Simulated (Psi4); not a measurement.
# TiF4 (SMILES [F][Ti]([F])([F])[F]) at HSE06/def2-SVP, part 2 of 2

Psi4 1.11. The steps go on from the part before.

## (3) The distorted shape

run_ase.py reads:

```python
import numpy as np
from ase.calculators.psi4 import Psi4
from ase import Atoms

atoms = Atoms(['F', 'Ti', 'F', 'F', 'F'], positions=[
    [0.239186, -0.576604, 1.734033],
    [0.064126, 0.180126, 0.177543],
    [-1.185994, 1.387126, 0.257043],
    [-0.427660, -1.200750, -1.183680],
    [1.566876, 0.930466, -0.274847],
])
calc = Psi4(atoms=atoms, method='hse06', basis='def2-SVP', memory='2200MB', num_threads=1, charge=0, multiplicity=1, label='psi4-calc')
calc.psi4.set_options({'puream': True, 'e_convergence': 1e-09, 'd_convergence': 1e-08, 'scf_type': 'pk', 'dft_radial_points': 99, 'dft_spherical_points': 590})
atoms.calc = calc

forces = atoms.get_forces()
print(f'energy: {atoms.get_potential_energy():.6f} eV')
print('forces / eV A^-1')
print(np.round(forces, 5))
```

The run is started by

```bash
python run_ase.py
```

psi4-calc.dat:

```text
gradient() will perform analytic gradient computation.

   => Loading Basis Set <=

    Name: DEF2-SVP
    Role: ORBITAL
    Keyword: BASIS

         ---------------------------------------------------------
                                   SCF
                              RKS Reference
                        1 Threads,   2098 MiB Core
         ---------------------------------------------------------

  ==> Geometry <==

    Molecular point group: c1
    Full point group: C1

    Geometry (in Angstrom), charge = 0, multiplicity = 1:

       Center              X                  Y                   Z               Mass
    ------------   -----------------  -----------------  -----------------  -----------------
         F            0.184884966717    -0.729097894249     1.583716973028    18.998403162730
         TI           0.009824966717     0.027632105751     0.027226973028    47.947941980000
         F           -1.240295033283     1.234632105751     0.106726973028    18.998403162730
         F           -0.481961033283    -1.353243894249    -1.333996026972    18.998403162730
         F            1.512574966717     0.777972105751    -0.425163026972    18.998403162730

  Running in c1 symmetry.

  Rotational constants: A =      0.10996  B =      0.09822  C =      0.09821 [cm^-1]
  Rotational constants: A =   3296.53975  B =   2944.55133  C =   2944.37487 [MHz]
  Nuclear repulsion =  320.404965506897213

  Charge       = 0
  Multiplicity = 1
  Electrons    = 58
  Nalpha       = 29
  Nbeta        = 29

  ==> Algorithm <==

  SCF Algorithm Type is PK.
  DIIS enabled.
  MOM disabled.
  Fractional occupation disabled.
  Guess Type is SAD.
  Energy threshold   = 1.00e-09
  Density threshold  = 1.00e-08
  Integral threshold = 1.00e-12

  ==> Primary Basis <==

  Basis Set: DEF2-SVP
    Blend: DEF2-SVP
    Number of shells: 35
    Number of basis functions: 87
    Number of Cartesian functions: 96
    Spherical Harmonics?: true
    Max angular momentum: 3

  ==> DFT Potential <==

   => LibXC <=

    Version 7.1.2

   => Composite Functional: HSE06 <=

    HSE06 Hyb-GGA Exchange-Correlation Functional

    Deriv               =              1
    GGA                 =           TRUE
    Meta                =          FALSE

    Exchange Hybrid     =           TRUE
    MP2 Hybrid          =          FALSE

   => Exchange Functionals <=

    1.0000   short-range part of the PBE (default w=0 gives PBEh) [omega = 0.1100]
    -0.2500   short-range part of the PBE (default w=0 gives PBEh) [omega = 0.1100]

   => Exact (HF) Exchange <=

    -0.2500            HF,LR [omega = 0.1100]
    0.2500               HF

   => Correlation Functionals <=

    1.0000   Perdew, Burke & Ernzerhof

   => LibXC Density Thresholds  <==

    XC_HYB_GGA_XC_HSE06:  1.00E-15

   => Molecular Quadrature <=

    Radial Scheme          =       TREUTLER
    Pruning Scheme         =           NONE
    Nuclear Scheme         =       TREUTLER

    Blocking Scheme        =         OCTREE
    BS radius alpha        =              1
    Pruning alpha          =              1
    Radial Points          =             99
    Spherical Points       =            590
    Total Points           =         283342
    Total Blocks           =           2158
    Max Points             =            256
    Max Functions          =             84
    Weights Tolerance      =       1.00E-15

  ==> Integral Setup <==

  Using in-core PK algorithm.
   Calculation information:
      Number of atoms:                   5
      Number of AO shells:              35
      Number of primitives:             77
      Number of atomic orbitals:        96
      Number of basis functions:        87

      Integral cutoff                 1.00e-12
      Number of threads:                 1

  Performing in-core PK
  Using 21986118 doubles for integral storage.
  We computed 161619 shell quartets total.
  Whereas there are 198765 unique shell quartets.

  Computing range-separated integrals for PK
  We computed 161619 wK shell quartets total.
  Whereas there are 198765 wK unique shell quartets.

  ==> DiskJK: Disk-Based J/K Matrices <==

    J tasked:                  Yes
    K tasked:                  Yes
    wK tasked:                 Yes
    Omega:               1.100E-01
    Memory [MiB]:             1099
    Schwarz Cutoff:          1E-12

  Cached 100.0% of DFT collocation blocks in 0.463 [GiB].

  Minimum eigenvalue in the overlap matrix is 3.4917438856E-02.
  Reciprocal condition number of the overlap matrix is 1.1473359277E-02.
    Using symmetric orthogonalization.

  ==> Pre-Iterations <==

  SCF Guess: Superposition of Atomic Densities via on-the-fly atomic UHF (no occupation information).

   -------------------------
    Irrep   Nso     Nmo
   -------------------------
     A         87      87
   -------------------------
    Total      87      87
   -------------------------

  ==> Iterations <==

                        Total Energy        Delta E     RMS |[F,P]|

   @RKS iter SAD: -1246.81504957281140   -1.24682e+03   0.00000e+00
   @RKS iter   1: -1247.71460934378342   -8.99560e-01   1.18339e-02 DIIS/ADIIS
   @RKS iter   2: -1227.79200977461778    1.99226e+01   6.99690e-02 DIIS/ADIIS
   @RKS iter   3: -1246.41966448054313   -1.86277e+01   2.71585e-02 DIIS/ADIIS
   @RKS iter   4: -1247.66887867541936   -1.24921e+00   1.34868e-02 DIIS/ADIIS
   @RKS iter   5: -1248.11324809213829   -4.44369e-01   3.92815e-03 DIIS/ADIIS
   @RKS iter   6: -1248.14970970130798   -3.64616e-02   1.11109e-03 DIIS/ADIIS
   @RKS iter   7: -1248.15300157982983   -3.29188e-03   3.86018e-04 DIIS/ADIIS
   @RKS iter   8: -1248.15345322116946   -4.51641e-04   4.04258e-05 DIIS
   @RKS iter   9: -1248.15345711095847   -3.88979e-06   1.58634e-05 DIIS
   @RKS iter  10: -1248.15345794559744   -8.34639e-07   2.40099e-06 DIIS
   @RKS iter  11: -1248.15345796195538   -1.63579e-08   9.28271e-07 DIIS
   @RKS iter  12: -1248.15345796439487   -2.43949e-09   3.04377e-07 DIIS
   @RKS iter  13: -1248.15345796467591   -2.81034e-10   8.75176e-08 DIIS
   @RKS iter  14: -1248.15345796470774   -3.18323e-11   8.53778e-09 DIIS
  Energy and wave function converged.

  ==> Post-Iterations <==

   Electrons on quadrature grid:
      Ntotal   =   58.0000039962 ; deviation = 3.996e-06

    Orbital Energies [Eh]
    ---------------------

    Doubly Occupied:

       1A   -179.306673     2A    -24.803419     3A    -24.803392
       4A    -24.803390     5A    -24.734006     6A    -20.190110
       7A    -16.872751     8A    -16.872389     9A    -16.872389
      10A     -2.563835    11A     -1.669966    12A     -1.669964
      13A     -1.655686    14A     -1.191531    15A     -1.179670
      16A     -1.179668    17A     -1.105896    18A     -0.513959
      19A     -0.513957    20A     -0.500603    21A     -0.492665
      22A     -0.492660    23A     -0.476319    24A     -0.461965
      25A     -0.461963    26A     -0.452922    27A     -0.418531
      28A     -0.387335    29A     -0.387334

    Virtual:

      30A     -0.158633    31A     -0.158625    32A     -0.131628
      33A     -0.107969    34A     -0.107959    35A     -0.019875
      36A      0.118482    37A      0.148447    38A      0.153404
      39A      0.153418    40A      0.568032    41A      0.568043
      42A      0.585595    43A      0.585595    44A      0.626943
      45A      1.068790    46A      1.109346    47A      1.109369
      48A      1.115084    49A      1.115103    50A      1.117502
      51A      1.162036    52A      1.233377    53A      1.240073
      54A      1.240094    55A      1.332080    56A      1.332102
      57A      1.466877    58A      1.475744    59A      1.487284
      60A      1.487295    61A      1.559774    62A      1.559788
      63A      1.580723    64A      1.638944    65A      1.638958
      66A      1.718666    67A      1.823528    68A      3.012989
      69A      3.013172    70A      3.013174    71A      3.028899
      72A      3.028901    73A      3.039640    74A      3.048422
      75A      3.048427    76A      3.058901    77A      3.103894
      78A      3.103900    79A      3.176439    80A      3.176442
      81A      3.242451    82A      3.242499    83A      3.245393
      84A      3.271721    85A      3.271736    86A      3.278849
      87A      3.353440

    Final Occupation by Irrep:
              A
    DOCC [    29 ]
    NA   [    29 ]
    NB   [    29 ]

  @RKS Final Energy: -1248.15345796470774

   => Energetics <=

    Nuclear Repulsion Energy =            320.4049655068972129
    One-Electron Energy =               -2357.4123935515926860
    Two-Electron Energy =                 852.7901173839624107
    DFT Exchange-Correlation Energy =     -63.9361473039746642
    Empirical Dispersion Energy =           0.0000000000000000
    VV10 Nonlocal Energy =                  0.0000000000000000
    Total Energy =                      -1248.1534579647075134

Computation Completed

Properties will be evaluated at   0.000000,   0.000000,   0.000000 [a0]

Properties computed using the SCF density matrix

 Multipole Moments:

 ------------------------------------------------------------------------------------
     Multipole            Electronic (a.u.)      Nuclear  (a.u.)        Total (a.u.)
 ------------------------------------------------------------------------------------

 L = 1.  Multiply by 2.5417464519 to convert [e a0] to [Debye]
 Dipole X            :          0.1413549           -0.0132582            0.1280967
 Dipole Y            :          0.3971076           -0.0372878            0.3598198
 Dipole Z            :          0.3913924           -0.0367411            0.3546513
 Magnitude           :                                                    0.5212069

 ------------------------------------------------------------------------------------

	total time  =         29 seconds =       0.48 minutes

         ------------------------------------------------------------
                                   SCF GRAD
         ------------------------------------------------------------

  ==> Geometry <==

    Molecular point group: c1
    Full point group: C1

    Geometry (in Angstrom), charge = 0, multiplicity = 1:

       Center              X                  Y                   Z               Mass
    ------------   -----------------  -----------------  -----------------  -----------------
         F            0.184884966717    -0.729097894249     1.583716973028    18.998403162730
         TI           0.009824966717     0.027632105751     0.027226973028    47.947941980000
         F           -1.240295033283     1.234632105751     0.106726973028    18.998403162730
         F           -0.481961033283    -1.353243894249    -1.333996026972    18.998403162730
         F            1.512574966717     0.777972105751    -0.425163026972    18.998403162730

  Nuclear repulsion =  320.404965506897213

  ==> Basis Set <==

  Basis Set: DEF2-SVP
    Blend: DEF2-SVP
    Number of shells: 35
    Number of basis functions: 87
    Number of Cartesian functions: 96
    Spherical Harmonics?: true
    Max angular momentum: 3

  ==> DirectJKGrad: Integral-Direct SCF Gradients <==

    Gradient:                    1
    J tasked:                  Yes
    K tasked:                  Yes
    wK tasked:                 Yes
    Omega:               1.100E-01
    Integrals threads:           1
    Schwarz Cutoff:          1E-12

  ==> DFT Potential <==

   => LibXC <=

    Version 7.1.2

   => Composite Functional: HSE06 <=

    HSE06 Hyb-GGA Exchange-Correlation Functional

    Deriv               =              1
    GGA                 =           TRUE
    Meta                =          FALSE

    Exchange Hybrid     =           TRUE
    MP2 Hybrid          =          FALSE

   => Exchange Functionals <=

    1.0000   short-range part of the PBE (default w=0 gives PBEh) [omega = 0.1100]
    -0.2500   short-range part of the PBE (default w=0 gives PBEh) [omega = 0.1100]

   => Exact (HF) Exchange <=

    -0.2500            HF,LR [omega = 0.1100]
    0.2500               HF

   => Correlation Functionals <=

    1.0000   Perdew, Burke & Ernzerhof

   => LibXC Density Thresholds  <==

    XC_HYB_GGA_XC_HSE06:  1.00E-15

   => Molecular Quadrature <=

    Radial Scheme          =       TREUTLER
    Pruning Scheme         =           NONE
    Nuclear Scheme         =       TREUTLER

    Blocking Scheme        =         OCTREE
    BS radius alpha        =              1
    Pruning alpha          =              1
    Radial Points          =             99
    Spherical Points       =            590
    Total Points           =         283342
    Total Blocks           =           2158
    Max Points             =            256
    Max Functions          =             84
    Weights Tolerance      =       1.00E-15

  -Total Gradient:
     Atom            X                  Y                   Z
    ------   -----------------  -----------------  -----------------
       1        0.001402819810    -0.008297599863     0.014495253528
       2        0.018183654152     0.051053883044     0.050320974813
       3       -0.012644019941     0.011141606588    -0.000094132092
       4       -0.021504372461    -0.060392637939    -0.059533871452
       5        0.014543907788     0.006583073823    -0.005274222095

	total time  =         11 seconds =       0.18 minutes
```

On the terminal:

```text
energy: -33963.985562 eV
forces / eV A^-1
[[-0.07214  0.42668 -0.74538]
 [-0.93504 -2.6253  -2.58761]
 [ 0.65018 -0.57292  0.00484]
 [ 1.1058   3.10551  3.06135]
 [-0.74788 -0.33852  0.27121]]
```

It took 42 s on 1 thread of AMD EPYC 7B13 (Zen 3), shared host; peak memory 0.92 GiB.

## (4) Results

What follows sums up all 2 parts.

Level: HSE06/def2-SVP.

```
                                                          quantity           value
                                         first shape: total energy  -1248.18251 Eh
                                        first shape: dipole moment          0.00 D
                                          first shape: HOMO energy       -11.88 eV
                                          first shape: LUMO energy        -3.56 eV
                                        first shape: HOMO–LUMO gap         8.32 eV
                             first shape: largest force on an atom      0.476 eV/Å
                                     distorted shape: total energy  -1248.15346 Eh
                                    distorted shape: dipole moment          1.32 D
                                      distorted shape: HOMO energy       -10.54 eV
                                      distorted shape: LUMO energy        -4.32 eV
                                    distorted shape: HOMO–LUMO gap         6.22 eV
                         distorted shape: largest force on an atom      4.499 eV/Å
energy change with the Ti2–F4 bond stretched from 1.740 to 2.000 Å        0.791 eV
```

With the Ti2–F4 bond stretched from 1.740 to 2.000 Å the energy rises by 0.79 eV (76.3 kJ/mol). The first shape isn't relaxed at this level, so the change isn't measured from a minimum. The largest force (first shape) is 0.48 eV/Å: the shape isn't a stationary point for this species at this level.
